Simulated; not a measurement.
# HgSe (rocksalt): how the settings move a single-point run

How sensitive is a single-point run of HgSe (rocksalt) to its settings? A reference run comes first, then two runs with altered input.

Method: reference: DFT PBE, scalar-relativistic, plane waves, PAW.

3 further runs of the same task are left out: 1 that didn't finish, 2 set aside as unsound or not needed. Runs told in other sessions of the task aren't counted.

### 1 Starting point

Symmetry: Fm-3m, No. 225, cubic system. Conventional cell: a = 5.790 Å, b = 5.790 Å, c = 5.790 Å, α = 90.00°, β = 90.00°, γ = 90.00°. Hg (site symmetry m-3m) has 6 Se at 2.90 Å in its first shell of neighbours. Around Se (site symmetry m-3m) lie 6 Hg at 2.90 Å.

As a file:

```xyz
2
Lattice="0.0000 2.8950 2.8950 2.8950 0.0000 2.8950 2.8950 2.8950 0.0000" Properties=species:S:1:pos:R:3 pbc="T T T"
Hg    2.8950    2.8950    2.8950
Se    0.0000    0.0000    0.0000
```

### 2 Baseline

Contents of input.yaml:

```yaml
crystal:
  lattice:
    - [0.0, 2.8950399994, 2.8950399994]
    - [2.8950399994, 0.0, 2.8950399994]
    - [2.8950399994, 2.8950399994, 0.0]
  atoms:
    - { symbol: Hg, position: [0.5, 0.5, 0.5] }
    - { symbol: Se, position: [0.0, 0.0, 0.0] }
basis:
  ecutwfc: 420
  ecutrho_ratio: 4
kpoints:
  mp_grid: { grid: [10, 10, 10] }
hamiltonian:
  xc: pbe
scf:
  occupations: { method: gaussian, width: 0.05 }
output:
  forces: true
  stress: true
  eigenvalues: true
```

Command:

```console
$ dft run input.yaml --threads 2 --pin off --max-ram 2662MiB --backend cpu --events-out ev --progress --plain --runs-dir out
```

The main lines of its log:

```text
[...]
Basis set: ecut = 420 eV, 941 PW (Γ), exchange–correlation on 60×60×60 points (8 copies of the dense FFT grid, shifted against one another)
[...]
k-points: 47 of 1000
[...]
SCF iter   1: F=—  HF=-19282.643010 eV  |F-HF|=—  |Δ(HF+E_count)|=         —  Δρ=2.03e-3  dr2=3.65e-3  ethr=1.77e-3  ⟨swp⟩=5.8  Hψ=4393  notcnv=0
preconditioner: auto → Kerker (q_TF=auto, 2.596 Å⁻¹)  [metal: Δε(μ)=0.047 eV  Ē_g=11.098 eV  σ=0.050 eV  W_gap=0.49  n_scr=14 (ndim 8)  ℏωp=22.6 eV  f_vac=0.040  D(μ)=0.75/eV (n_scr^D=0)]
SCF iter   2: F=—  HF=-19282.643173 eV  |F-HF|=—  |Δ(HF+E_count)|=   1.63e-4  Δρ=1.15e-3  dr2=1.27e-3  ethr=1.01e-5  ⟨swp⟩=2.1  Hψ=1551  notcnv=0
[...]
SCF iter   5: F=—  HF=-19282.642864 eV  |F-HF|=—  |Δ(HF+E_count)|=   3.09e-6  Δρ=3.31e-5  dr2=8.08e-7  ethr=1.43e-8  ⟨swp⟩=2.0  Hψ=1413  notcnv=0
SCF iter   6: F=-19282.642864 eV  HF=-19282.642864 eV  |F-HF|=4.22e-8  |Δ(HF+E_count)|=   3.34e-7  Δρ=1.14e-5  dr2=6.79e-8  ethr=2.78e-10  ⟨swp⟩=3.0  Hψ=4129  notcnv=0
[...]
SCF converged after 6 iterations
Free energy (F): -19282.642864 eV
[...]
E sigma→0 (E₀):  -19282.642262 eV
[...]
Fermi energy:    10.880844 eV
[...]
  P = ⅓ Tr σ = -0.0123 GPa (-0.123 kbar)
[...]
```

Wall time 1.4 s (2 threads of Arm Neoverse V1, shared host); peak memory 0.34 GiB.

### 3 Variant: mp_grid.grid [15, 15, 15]

Edit input.yaml of step 2 so:

```diff
@@ -12,3 +12,3 @@
 kpoints:
-  mp_grid: { grid: [10, 10, 10] }
+  mp_grid: { grid: [15, 15, 15] }
 hamiltonian:
@@ -20,2 +20,5 @@
   stress: true
-  eigenvalues: true
+  write_density: true
+  write_potential: true
+  elf: true
+  volumetric_format: npy
```

Command:

```console
$ dft run input.yaml --threads 2 --pin off --max-ram 2662MiB --backend cpu --events-out ev --progress --plain --runs-dir out
```

Output:

```text
Warning: RAYON_NUM_THREADS=2 ignored (pool sized by the plan → 2); use --threads N
Engine: dft, aarch64-unknown-linux-gnu
Pseudopotentials: kind: paw
Pseudopotential: Hg, paw, valence charge 20, recommended cutoff 420 eV (normal), Hg.paw
Pseudopotential: Se, paw, valence charge 16, recommended cutoff 420 eV (normal), Se.paw
Functional definition: PBE
  parameter kappa = 0.804
  parameter beta = 0.06672455060314922
  exchange = pbe_x(kappa = kappa, mu = beta*pi^2/3)
  correlation = pbe_c(beta = beta)
Crystal: 2 atoms, lattice volume = 48.528 Å³
Basis set: ecut = 420 eV, 941 PW (Γ), exchange–correlation on 60×60×60 points (8 copies of the dense FFT grid, shifted against one another)
Bands: 22, of which v1, the nominal top of the filled ones, is band 18 counted from 1 (17 counted from 0)
Symmetry: 48 space group operations
Space group: Fm-3m (ITA 225), of the structure as read, at distance tolerance 3.6e-5 Å
k-points: 120 of 3375
Non-local potential: Hg, projectors of the file, l = 0: 3, l = 1: 2, l = 2: 2, l = 3: 1
Non-local potential: Se, projectors of the file, l = 0: 2, l = 1: 2, l = 2: 3, l = 3: 1
PAW form: soft (Blöchl's): semilocal exchange-correlation on the pseudo side does not see the compensation charge
PAW one-centre angular grid: Hg, 590 points (default); XC on 64 Gauss nodes
PAW one-centre angular grid: Se, 590 points (default); XC on 64 Gauss nodes
Initial density: superposition of atomic densities (neutral atoms: chi_scale 0, normalization atom), corrected by the library's trained network
Initial wavefunctions: pseudopotential atomic-orbital guess
Functional: x = pbe(κ = 0.804, μ = 0.2195149727645171), c = pbe(β = 0.06672455060314922)
SCF iter   1: F=—  HF=-19282.641931 eV  |F-HF|=—  |Δ(HF+E_count)|=         —  Δρ=9.55e-4  dr2=7.22e-4  ethr=1.77e-3  ⟨swp⟩=5.9  Hψ=11291  notcnv=0
preconditioner: auto → LDOS  [metal: Δε(μ)=0.034 eV  Ē_g=11.103 eV  σ=0.050 eV  W_gap=0.36  n_scr=14 (ndim 8)  ℏωp=22.6 eV  f_vac=0.040  D(μ)=1.27/eV (n_scr^D=14)  β→1.0]
SCF iter   2: F=—  HF=-19282.642777 eV  |F-HF|=—  |Δ(HF+E_count)|=   8.45e-4  Δρ=3.39e-4  dr2=7.54e-5  ethr=2.00e-6  ⟨swp⟩=2.0  Hψ=4688  notcnv=0
SCF iter   3: F=—  HF=-19282.642767 eV  |F-HF|=—  |Δ(HF+E_count)|=   9.77e-6  Δρ=7.10e-5  dr2=1.69e-6  ethr=2.09e-7  ⟨swp⟩=2.0  Hψ=3642  notcnv=0
SCF iter   4: F=—  HF=-19282.642766 eV  |F-HF|=—  |Δ(HF+E_count)|=   7.09e-7  Δρ=2.69e-5  dr2=2.82e-7  ethr=4.71e-9  ⟨swp⟩=2.0  Hψ=4804  notcnv=0
iter 5 did not close the SCF: its close was put off for the readings that it lacked (scf_convergence_deferred on its scf_iter line)
SCF iter   5: F=-19282.642766 eV  HF=-19282.642766 eV  |F-HF|=1.44e-8  |Δ(HF+E_count)|=   1.57e-7  Δρ=7.93e-6  dr2=1.94e-8  ethr=7.83e-10  ⟨swp⟩=2.0  Hψ=4321  notcnv=0
SCF iter   6: F=-19282.642766 eV  HF=-19282.642766 eV  |F-HF|=5.09e-11  |Δ(HF+E_count)|=   4.93e-9  Δρ=1.12e-6  dr2=2.95e-10  ethr=5.39e-11  ⟨swp⟩=4.9  Hψ=14558  notcnv=0
SCF 1 converged in 6 iterations: F = -19282.642766 eV  dr2 = 2.95e-10
SCF converged after 6 iterations
Free energy (F): -19282.642766 eV
Harris-Foulkes:  -19282.642766 eV  (|F-HF|=5.09e-11)
Internal energy: -19282.641195 eV  (E = F + TS)
E sigma→0 (E₀):  -19282.641980 eV
Entropy (-TS):   -0.001571 eV (-0.786 meV/atom)
Fermi energy:    10.858603 eV
--- Per-component energies (eV) ---
  E_band       = -789.673479
  E_kinetic    = 720.319466
  E_local      = -4982.238285  (includes V_loc(G=0)·N_el)
  E_nonlocal   = -521.778508
  E_hartree    = 2288.081263
  E_xc         = -323.696112
  E_vxc        = -359.270487  (∫ρ·V_xc dr)
  E_paw        = -11856.129996  (= ΣΔE_a)
  E_vpaw       = -222.867541  (= ΣTr[D̂ρ^β])
  E_aug_tail   = 0.000347  (compensation charges beyond the density's cutoff)
  E_ewald      = -4607.199368
  E_smearing   = -0.001571  (= −TS)
  E_closure    = -0.000000  (closes the sum)
  Σ components = -19282.642766   (vs F -19282.642766, Δ=0.00e0)
--- Forces (eV/Å), atoms counted from 1 ---
  atom   1  Hg     0.00000000    -0.00000000     0.00000000
  atom   2  Se    -0.00000000    -0.00000000     0.00000000
  max |Σ_I F_I| component: 4.51e-29 eV/Å
--- Stress (GPa, compression-positive) ---
        0.167373      -0.000000      -0.000000
        0.000000       0.167373      -0.000000
       -0.000000       0.000000       0.167373
  P = ⅓ Tr σ = 0.1674 GPa (1.674 kbar)
--- Band table (eV; the first three rows and the last of 120) ---
  k-point 0: bands = ["-103.3959", "-51.8586", "-51.8586", "-51.8586", "-36.4630", "-36.4630", "-36.4620", "-36.4620", "-36.4620", "-2.4134", "4.5583", "4.5583", "4.5779", "4.5779", "4.5779", "9.5279", "9.9051", "9.9051", "9.9051", "20.0998", "20.0998", "20.0998"]
  k-point 1: bands = ["-103.3959", "-51.8587", "-51.8587", "-51.8587", "-36.4630", "-36.4630", "-36.4620", "-36.4620", "-36.4620", "-2.3799", "4.5371", "4.5371", "4.5706", "4.5866", "4.5866", "8.8032", "9.9516", "9.9516", "10.6433", "19.2145", "19.7882", "19.7882"]
  k-point 2: bands = ["-103.3959", "-51.8588", "-51.8587", "-51.8587", "-36.4630", "-36.4630", "-36.4620", "-36.4619", "-36.4619", "-2.2826", "4.4747", "4.4747", "4.5449", "4.6153", "4.6153", "7.9697", "10.0836", "10.0836", "11.5149", "18.1339", "19.0422", "19.0422"]
  k-point 119: bands = ["-103.3959", "-51.8593", "-51.8592", "-51.8590", "-36.4630", "-36.4629", "-36.4619", "-36.4619", "-36.4617", "-1.4693", "4.2585", "4.5142", "4.5675", "4.9061", "5.1796", "6.9483", "7.6369", "8.0474", "12.8564", "16.5589", "18.1455", "18.3727"]
```

Run time: 4 s. Hardware: 2 threads of Arm Neoverse V1, shared host; peak memory 0.4 GiB.

Changing the k-point mesh hardly moves the energy: 0.0 meV/atom.

### 4 Changed: occupations.method tetrahedron_uncorrected, width left out

Edit input.yaml of step 2 so:

```diff
@@ -16,3 +16,3 @@
 scf:
-  occupations: { method: gaussian, width: 0.05 }
+  occupations: { method: tetrahedron_uncorrected }
 output:
@@ -20,2 +20,5 @@
   stress: true
-  eigenvalues: true
+  write_density: true
+  write_potential: true
+  elf: true
+  volumetric_format: npy
```

Command:

```console
$ dft run input.yaml --threads 2 --pin off --max-ram 2662MiB --backend cpu --events-out ev --progress --plain --runs-dir out
```

Output:

```text
Warning: RAYON_NUM_THREADS=2 ignored (pool sized by the plan → 2); use --threads N
[... 9 set-up lines as earlier in the session ...]
Crystal: 2 atoms, lattice volume = 48.528 Å³
Basis set: ecut = 420 eV, 941 PW (Γ), exchange–correlation on 60×60×60 points (8 copies of the dense FFT grid, shifted against one another)
Bands: 22, of which v1, the nominal top of the filled ones, is band 18 counted from 1 (17 counted from 0)
[... 2 set-up lines as earlier in the session ...]
k-points: 47 of 1000
[... 8 set-up lines as earlier in the session ...]
SCF iter   1: F=—  HF=-19282.602420 eV  |F-HF|=—  |Δ(HF+E_count)|=         —  Δρ=8.65e-4  dr2=2.56e-4  ethr=1.77e-3  ⟨swp⟩=5.7  Hψ=4442  notcnv=0
preconditioner: auto → Kerker (q_TF=auto, 2.596 Å⁻¹)  [metal: no gap  n_scr=14 (ndim 8)  ℏωp=22.6 eV  f_vac=0.040]
SCF iter   2: F=—  HF=-19282.603417 eV  |F-HF|=—  |Δ(HF+E_count)|=   9.96e-4  Δρ=4.52e-4  dr2=7.66e-5  ethr=7.10e-7  ⟨swp⟩=2.9  Hψ=2736  notcnv=0
SCF iter   3: F=—  HF=-19282.603463 eV  |F-HF|=—  |Δ(HF+E_count)|=   4.60e-5  Δρ=1.16e-4  dr2=3.55e-6  ethr=2.13e-7  ⟨swp⟩=2.4  Hψ=1641  notcnv=0
SCF iter   4: F=—  HF=-19282.603466 eV  |F-HF|=—  |Δ(HF+E_count)|=   3.75e-6  Δρ=4.38e-5  dr2=9.85e-7  ethr=9.87e-9  ⟨swp⟩=2.0  Hψ=1916  notcnv=0
SCF iter   5: F=—  HF=-19282.603467 eV  |F-HF|=—  |Δ(HF+E_count)|=   1.19e-6  Δρ=1.94e-5  dr2=2.32e-7  ethr=2.74e-9  ⟨swp⟩=2.3  Hψ=1897  notcnv=0
SCF iter   6: F=-19282.603468 eV  HF=-19282.603468 eV  |F-HF|=5.42e-8  |Δ(HF+E_count)|=   2.84e-7  Δρ=8.46e-6  dr2=5.23e-8  ethr=2.78e-10  ⟨swp⟩=7.5  Hψ=6331  notcnv=0
SCF 1 converged in 6 iterations: F = -19282.603468 eV  dr2 = 5.23e-8
SCF converged after 6 iterations
Free energy (F): -19282.603468 eV
Harris-Foulkes:  -19282.603468 eV  (|F-HF|=5.42e-8)
Internal energy: -19282.603253 eV  (E = F + TS)
E sigma→0 (E₀):  -19282.603468 eV
Entropy (-TS):   -0.000215 eV (-0.107 meV/atom)
Fermi energy:    10.837834 eV
--- Per-component energies (eV) ---
  E_band       = -789.331059
  E_kinetic    = 720.401226
  E_local      = -4982.573317  (includes V_loc(G=0)·N_el)
  E_nonlocal   = -521.744412
  E_hartree    = 2288.326208
  E_xc         = -323.687764
  E_vxc        = -359.259171  (∫ρ·V_xc dr)
  E_paw        = -11856.126173  (= ΣΔE_a)
  E_vpaw       = -222.817605  (= ΣTr[D̂ρ^β])
  E_aug_tail   = 0.000347  (compensation charges beyond the density's cutoff)
  E_ewald      = -4607.199368
  E_smearing   = -0.000215  (= −TS)
  E_closure    = 0.000000  (closes the sum)
  Σ components = -19282.603468   (vs F -19282.603468, Δ=0.00e0)
--- Forces (eV/Å), atoms counted from 1 ---
  atom   1  Hg     0.00000000    -0.00000000    -0.00000000
  atom   2  Se    -0.00000000    -0.00000000    -0.00000000
  max |Σ_I F_I| component: 2.08e-28 eV/Å
--- Stress (GPa, compression-positive) ---
        0.375477       0.000000      -0.000000
        0.000000       0.375477       0.000000
        0.000000       0.000000       0.375477
  P = ⅓ Tr σ = 0.3755 GPa (3.755 kbar)
--- Band table (eV; the first three rows and the last of 47) ---
  k-point 0: bands = ["-103.3965", "-51.8606", "-51.8606", "-51.8606", "-36.4347", "-36.4347", "-36.4335", "-36.4335", "-36.4335", "-2.4005", "4.5547", "4.5547", "4.5733", "4.5733", "4.5733", "9.5305", "9.9172", "9.9172", "9.9172", "20.1022", "20.1022", "20.1022"]
  k-point 1: bands = ["-103.3965", "-51.8606", "-51.8606", "-51.8606", "-36.4346", "-36.4346", "-36.4335", "-36.4335", "-36.4335", "-2.3258", "4.5068", "4.5068", "4.5561", "4.5941", "4.5941", "8.3853", "10.0197", "10.0197", "11.0917", "18.6692", "19.4423", "19.4423"]
  k-point 2: bands = ["-103.3965", "-51.8609", "-51.8606", "-51.8606", "-36.4346", "-36.4346", "-36.4335", "-36.4335", "-36.4335", "-2.1175", "4.3829", "4.3829", "4.4845", "4.6542", "4.6542", "7.2269", "10.2924", "10.2924", "12.3254", "17.1494", "18.2148", "18.2148"]
  k-point 46: bands = ["-103.3964", "-51.8613", "-51.8611", "-51.8609", "-36.4347", "-36.4345", "-36.4335", "-36.4334", "-36.4333", "-1.4654", "4.3044", "4.4771", "4.6193", "4.9068", "5.2131", "7.1413", "7.4291", "7.9976", "12.4618", "17.0881", "17.8028", "18.7228"]
```

Wall time 1.6 s (2 threads of Arm Neoverse V1, shared host); peak memory 0.34 GiB.

Changing the smearing moves the energy by +19.4 meV/atom (σ→0 values), and the pressure goes from 0.0 to 0.4 GPa.

### 5 All runs together

| run | ending | energy change | pressure (GPa) | gap (eV) | force (eV/Å) | cycles | time |
| --- | --- | --- | --- | --- | --- | --- | --- |
| reference | converged | 0 | 0.0 | 0.00 | 0.00 | 6 | 1.4 s |
| 1: mp_grid.grid [15, 15, 15] | converged | 0.0 meV/atom | 0.2 | 0.00 | 0.00 | 6 | 4 s |
| 2: occupations.method tetrahedron_uncorrected, width left out | converged | +19.4 meV/atom (σ→0) | 0.4 | 0.00 | 0.00 | 6 | 1.6 s |

Times don't compare one to one where runs were asked for different outputs or read a saved state (see the inputs); cycles may leave out searches for a lower state.

Residual by cycle in the longest SCF loop of each run; runs are numbered as in the table. The quantity is the density residual dr2, in eV.

```
cycle  reference    run 1   run 2
    1    0.00365   7.2e-4  2.6e-4
    2    0.00127   7.5e-5  7.7e-5
    3     3.2e-5   1.7e-6  3.5e-6
    4     5.2e-6   2.8e-7  9.9e-7
    5     8.1e-7   1.9e-8  2.3e-7
    6     6.8e-8  3.0e-10  5.2e-8
```

The pressure spans 0.0 to 0.4 GPa over the reference and the converged variants. Of the variants the dearest is «mp_grid.grid [15, 15, 15]» (4 s), the cheapest «occupations.method tetrahedron_uncorrected, width left out» (1.6 s), on a shared host.
